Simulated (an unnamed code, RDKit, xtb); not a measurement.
**Isomers of C3H6FNSi, a sample narrowed down**

A sample of isomers of C3H6FNSi is drawn. Aim: find which of them has the lowest free energy at 298.15 K, then its properties. The sample is small against all isomers, and the most stable one of this formula need not be in it.

The funnel: GFN2-xTB relaxations, single points with a density functional, relaxations at PBE0-D3(BJ)/def2-SVP, harmonic vibrations (at GFN2-xTB), and a last energy at a higher level. All values are calculated.

### Step 1. Candidates

Isomers were taken from a list of plausible structures; this is a sample, not all of them. That gives 5 candidates.

| label | SMILES | spin |
| --- | --- | --- |
| c037 | C[SiH2][C@@H](F)C#N | singlet |
| c060 | C[Si@@H](F)CC#N | singlet |
| c464 | C[Si@@H](C#N)CF | singlet |
| c868 | C[Si](C)(F)C#N | singlet |
| c935 | N#CC[SiH2]CF | singlet |

Candidates are built by distance geometry, with a force field where one applies, in up to four conformers (letters a to d).

### Step 2. Search with GFN2-xTB

All 14 starts are relaxed the same way. One of them, c868a (taken from a list of positional isomers, embedded by distance geometry and MMFF94), in full:

The input, start.xyz:

```xyz
12
c868a
C     -0.136346    -0.758663     1.543039
C     -1.336841     1.820071     2.631599
C      1.564200     1.842622     1.567695
F      0.689906     0.431817     3.953134
N      2.363572     2.463715     1.061061
Si     0.210594     0.839463     2.437113
H     -0.874506    -1.334770     2.011897
H      0.814111    -1.354940     1.444334
H     -0.478143    -0.480704     0.503059
H     -2.147285     1.218013     3.150516
H     -1.185292     2.722352     3.209828
H     -1.770442     2.091250     1.647333
```

Launch:

```
xtb start.xyz --gfn 2 --opt
```

Log (excerpt; [...] marks lines left out):

```text
* xtb version 6.7.1
[...]
          :  # basis functions                  36          :
[...]
          :  # electrons                        34          :
[...]
          :  Hamiltonian                  GFN2-xTB          :
[...]
          :  net charge                          0          :
          :  unpaired electrons                  0          :
[...]
   *** convergence criteria satisfied after 12 iterations ***
[...]
   *** GEOMETRY OPTIMIZATION CONVERGED AFTER 8 ITERATIONS ***
[...]
   *** convergence criteria satisfied after 3 iterations ***
[...]
         ::                     SUMMARY                     ::
         :::::::::::::::::::::::::::::::::::::::::::::::::::::
         :: total energy             -18.862265452984 Eh    ::
         :: gradient norm              0.000854496146 Eh/a0 ::
         :: HOMO-LUMO gap              4.463607973766 eV    ::
         ::.................................................::
         :: SCC energy               -19.119240762023 Eh    ::
         :: -> isotropic ES            0.036201340934 Eh    ::
         :: -> anisotropic ES          0.002602949130 Eh    ::
         :: -> anisotropic XC          0.021442098108 Eh    ::
         :: -> dispersion             -0.006957074861 Eh    ::
         :: repulsion energy           0.256975309039 Eh    ::
         :: add. restraining           0.000000000000 Eh    ::
         :: total charge              -0.000000000000 e     ::
         :::::::::::::::::::::::::::::::::::::::::::::::::::::
[...]
        17        2.0000           -0.4145525             -11.2805 (HOMO)
        18                         -0.2505180              -6.8169 (LUMO)
[...]
     #   Z          covCN         q      C6AA      α(0)
     1   6 C        3.651    -0.201    24.828     7.157
     2   6 C        3.651    -0.201    24.828     7.157
     3   6 C        1.789     0.011    30.940     8.990
     4   9 F        0.705    -0.266    11.956     4.083
     5   7 N        0.911    -0.190    25.129     7.250
     6  14 Si       3.336     0.573   112.229    21.239
     7   1 H        0.925     0.047     2.358     2.401
     8   1 H        0.925     0.049     2.332     2.388
     9   1 H        0.925     0.041     2.435     2.440
    10   1 H        0.925     0.047     2.358     2.401
    11   1 H        0.925     0.049     2.332     2.388
    12   1 H        0.925     0.041     2.435     2.440
[...]
     #   Z sym  total        # sym  WBO       # sym  WBO       # sym  WBO
 ---------------------------------------------------------------------------
     1   6 C    3.986 --     9 H    0.988     7 H    0.983     8 H    0.982
                             6 Si   0.905
     2   6 C    3.986 --    12 H    0.988    10 H    0.983    11 H    0.982
                             6 Si   0.905
     3   6 C    3.889 --     5 N    2.939     6 Si   0.837
     4   9 F    1.195 --     6 Si   1.082
     5   7 N    3.029 --     3 C    2.939
     6  14 Si   3.852 --     4 F    1.082     1 C    0.905     2 C    0.905
                             3 C    0.837
     7   1 H    0.998 --     1 C    0.983
     8   1 H    0.998 --     1 C    0.982
     9   1 H    0.998 --     1 C    0.988
    10   1 H    0.998 --     2 C    0.983
[...]
molecular dipole:
                 x           y           z       tot (Debye)
 q only:       -0.919      -0.357      -0.204
   full:       -1.425      -0.639      -0.120       3.980
molecular quadrupole (traceless):
[...]
          | TOTAL ENERGY              -18.862265452984 Eh   |
          | GRADIENT NORM               0.000854496146 Eh/α |
          | HOMO-LUMO GAP               4.463607973766 eV   |
           -------------------------------------------------
[...]
```

### Step 3. The minima found

14 of the 14 relaxations converged. 14 distinct structures remain:

| label | start | SMILES after | spin | energy (kcal/mol) |
| --- | --- | --- | --- | --- |
| c060a | drawn | C[Si@@H](F)CC#N | singlet | 0.0 |
| c060b | drawn | C[Si@@H](F)CC#N | singlet | 0.7 |
| c060c | drawn | C[Si@@H](F)CC#N | singlet | 0.9 |
| c868a | drawn | C[Si](C)(F)C#N | singlet | 13.8 |
| c935c | drawn | N#CC[SiH2]CF | singlet | 44.8 |
| c935b | drawn | N#CC[SiH2]CF | singlet | 44.8 |
| c935a | drawn | N#CC[SiH2]CF | singlet | 45.0 |
| c935d | drawn | N#CC[SiH2]CF | singlet | 46.6 |
| c037a | drawn | C[SiH2][C@@H](F)C#N | singlet | 47.6 |
| c037c | drawn | C[SiH2][C@@H](F)C#N | singlet | 47.6 |
| c037b | drawn | C[SiH2][C@@H](F)C#N | singlet | 47.9 |
| c464a | drawn | C[Si@@H](C#N)CF | singlet | 55.5 |
| c464c | drawn | C[Si@@H](C#N)CF | singlet | 56.1 |
| c464b | drawn | C[Si@@H](C#N)CF | singlet | 56.3 |

### Step 4. Second filter: single points

A choice of the minima (the low ones first, few conformers of a pattern, up to a cap) and the lowest that fell apart get a single point at r2SCAN-D4/def2-SVP on the tight-binding geometry, and one at HF/STO-3G for comparison. The lowest singlets are also tried as triplets at the same geometry (label ending in t). The first, c060a:

The input, input.yaml:

```yaml
crystal:
  periodic: [false, false, false]
  atoms:
    - symbol: C
      position_ang: [-0.437907, -0.625967, -1.429068]
    - symbol: C
      position_ang: [-1.418914, 0.254179, 1.414646]
    - symbol: C
      position_ang: [-1.143771, 1.637633, 1.190241]
    - symbol: F
      position_ang: [-2.134293, -2.178049, 0.262406]
    - symbol: N
      position_ang: [-0.924990, 2.741157, 0.980875]
    - symbol: Si
      position_ang: [-1.880119, -0.649792, -0.211599]
    - symbol: H
      position_ang: [-0.201825, 0.387078, -1.740683]
    - symbol: H
      position_ang: [0.460439, -1.053228, -0.988749]
    - symbol: H
      position_ang: [-0.668711, -1.201877, -2.320833]
    - symbol: H
      position_ang: [-3.162439, -0.207078, -0.735797]
    - symbol: H
      position_ang: [-0.535175, -0.206407, 1.862480]
    - symbol: H
      position_ang: [-2.236311, 0.173844, 2.133744]
basis:
  gaussian:
    orbitals: def2-SVP
hamiltonian:
  xc: r2scan
  dispersion: d4
scf:
  lower_state_search: off
output: {orbitals: {seedname: orbitals}}
```

Launch:

```
dft run input.yaml --threads 2 --pin off --max-ram 5220MiB --events-out events.jsonl --progress --plain --runs-dir runs
```

Log (excerpt; [...] marks lines left out):

```text
Warning: RAYON_NUM_THREADS=2 ignored (pool sized by the plan → 2); use --threads N
Functional definition: r2SCAN
  name "r2SCAN"
[...]
1338 factors; their error is unknown
[...]
mean field -15282.04809185 eV, -561.6049088311 hartree, gradient 2.4e-6 eV, S^2 0.000000; 0 other end points of the search recorded, 0 dependent functions left out
reference -15282.04810106 eV, -561.6049091698 hartree; 27, 27 occupied and 91, 91 virtual orbitals, 1338 factors
Total energy: -15282.11335614 eV, -561.6073072498 hartree
Checks for a lower state left out: stability, starts, cluster_reference, orbital_swaps, neighbouring_geometries, increment
```

Wall time 4.5 s (2 threads of AMD EPYC (Zen 3), shared host).

Relative energies in kcal/mol, each column from its lowest structure that stays in one piece:

| label | SMILES | spin | GFN2-xTB | HF/STO-3G | r2SCAN-D4/def2-SVP |
| --- | --- | --- | --- | --- | --- |
| c868a | C[Si](C)(F)C#N | singlet | 13.8 | 0.0 | 0.0 |
| c060a | C[Si@@H](F)CC#N | singlet | 0.0 | 19.9 | 12.4 |
| c060b | C[Si@@H](F)CC#N | singlet | 0.7 | 20.0 | 12.8 |
| c935c | N#CC[SiH2]CF | singlet | 44.8 | 46.1 | 70.9 |
| c868at | C[Si](C)(F)C#N | triplet | – | – | 141.2 |
| c060at | C[Si@@H](F)CC#N | triplet | – | – | 162.5 |

Measured from c868a, GFN2-xTB misplaces c935c by 40 kcal/mol against r2SCAN-D4/def2-SVP, so minima dropped on its energies alone could hide the lowest isomer.

### Step 5. Refinement at PBE0-D3(BJ)/def2-SVP

3 candidates are relaxed at PBE0-D3(BJ)/def2-SVP (chosen among the lowest in one piece, one conformer a pattern). The first, c868a:

The input, input.yaml:

```yaml
crystal:
  periodic: [false, false, false]
  atoms:
    - symbol: C
      position_ang: [-0.086120, -0.805248, 1.483318]
    - symbol: C
      position_ang: [-1.388389, 1.884223, 2.650899]
    - symbol: C
      position_ang: [1.508377, 1.821937, 1.621791]
    - symbol: F
      position_ang: [0.742151, 0.460266, 3.898207]
    - symbol: "N"
      position_ang: [2.319545, 2.440677, 1.103239]
    - symbol: Si
      position_ang: [0.154121, 0.813019, 2.431347]
    - symbol: H
      position_ang: [-0.822303, -1.436439, 1.974143]
    - symbol: H
      position_ang: [0.842319, -1.367831, 1.427438]
    - symbol: H
      position_ang: [-0.426380, -0.629969, 0.467180]
    - symbol: H
      position_ang: [-2.163908, 1.341495, 3.184928]
    - symbol: H
      position_ang: [-1.164402, 2.781607, 3.221754]
    - symbol: H
      position_ang: [-1.801484, 2.196490, 1.696364]
basis:
  gaussian: {orbitals: def2-SVP}
total_charge: 0
hamiltonian: {xc: {name: PBE0}, dispersion: d3bj}
scf: {lower_state_search: "off"}
relax: {f_tol: 0.006}
```

Launch:

```
dft run input.yaml --threads 2 --pin off --max-ram 5220MiB --events-out events.jsonl --progress --plain --runs-dir runs
```

Log (excerpt; [...] marks lines left out):

```text
Warning: RAYON_NUM_THREADS=2 ignored (pool sized by the plan → 2); use --threads N
[...]
Functional definition: PBE0
  name "PBE0"
[...]
1285 factors; integrals over basis functions are off by at most 3.7e-4 eV
[...]
mean field -15275.73464395 eV, -561.3728939004 hartree, gradient 7.6e-6 eV, S^2 0.000000; 0 other end points of the search recorded, 0 dependent functions left out
[...]
reference -15275.73467139 eV, -561.3728949087 hartree; 27, 27 occupied and 91, 91 virtual orbitals, 1285 factors
relax step   1: F+E_penalty+E_count = -15275.96506942 eV  Δ(F+E_penalty+E_count) = +0.000e0 eV  max|allowed force component| = 1.607e0 eV/Å  Δτ_max = 0.0000 Å  (14 SCF iters, accepted)
[...]
relax step   5: F+E_penalty+E_count = -15276.04231020 eV  Δ(F+E_penalty+E_count) = -8.524e-5 eV  max|allowed force component| = 1.112e-2 eV/Å  Δτ_max = 0.0084 Å  (13 SCF iters, accepted)
[...]
Atom 3 at     0.739382     0.447607     3.927461 Å, force     0.000454     0.000227     0.000051 eV/Å
Atom 4 at     2.274687     2.433145     1.065602 Å, force     0.000012     0.000078     0.000167 eV/Å
Atom 5 at     0.142055     0.797212     2.455304 Å, force    -0.000227    -0.000380     0.000336 eV/Å
Atom 6 at    -0.851412    -1.407698     1.981472 Å, force    -0.000725     0.000037     0.000387 eV/Å
Atom 7 at     0.851676    -1.338518     1.450163 Å, force     0.000036    -0.000321    -0.000055 eV/Å
Atom 8 at    -0.418911    -0.556246     0.473503 Å, force     0.000153     0.000277     0.000515 eV/Å
Atom 9 at    -2.164079     1.304291     3.160359 Å, force    -0.000601    -0.000831    -0.000008 eV/Å
Atom 10 at    -1.133068     2.760341     3.227130 Å, force    -0.000184     0.000165     0.000247 eV/Å
Atom 11 at    -1.742383     2.171104     1.658107 Å, force     0.000602    -0.000128     0.000319 eV/Å
Dipole moment:    -0.765817    -0.363133    -0.017859 e Å
Checks for a lower state left out: stability, starts, cluster_reference, orbital_swaps, neighbouring_geometries, increment
```

It took 40 s on 2 threads of AMD EPYC (Zen 3), shared host.

Energy change by step (eV): 0.0000, -0.0703, -0.0769, -0.0772, -0.0772, -0.0773.

After the run. Bond lengths: C3–N5 1.160 Å, C1–Si6 1.851 Å, C2–Si6 1.851 Å, C3–Si6 1.867 Å, F4–Si6 1.627 Å, C1–H7 1.101 Å, C1–H8 1.100 Å, C1–H9 1.101 Å, C2–H10 1.101 Å, C2–H11 1.100 Å, C2–H12 1.101 Å. Some angles: N5–C3–Si6 178.2°, C1–Si6–C2 115.8°, C1–Si6–C3 108.4°, C1–Si6–F4 109.3°, C2–Si6–C3 108.4°, C2–Si6–F4 109.3°, C3–Si6–F4 105.2°, Si6–C1–H7 110.6°, Si6–C1–H8 110.7°, Si6–C1–H9 110.6°.

(Part 1 of 2 ends here.)
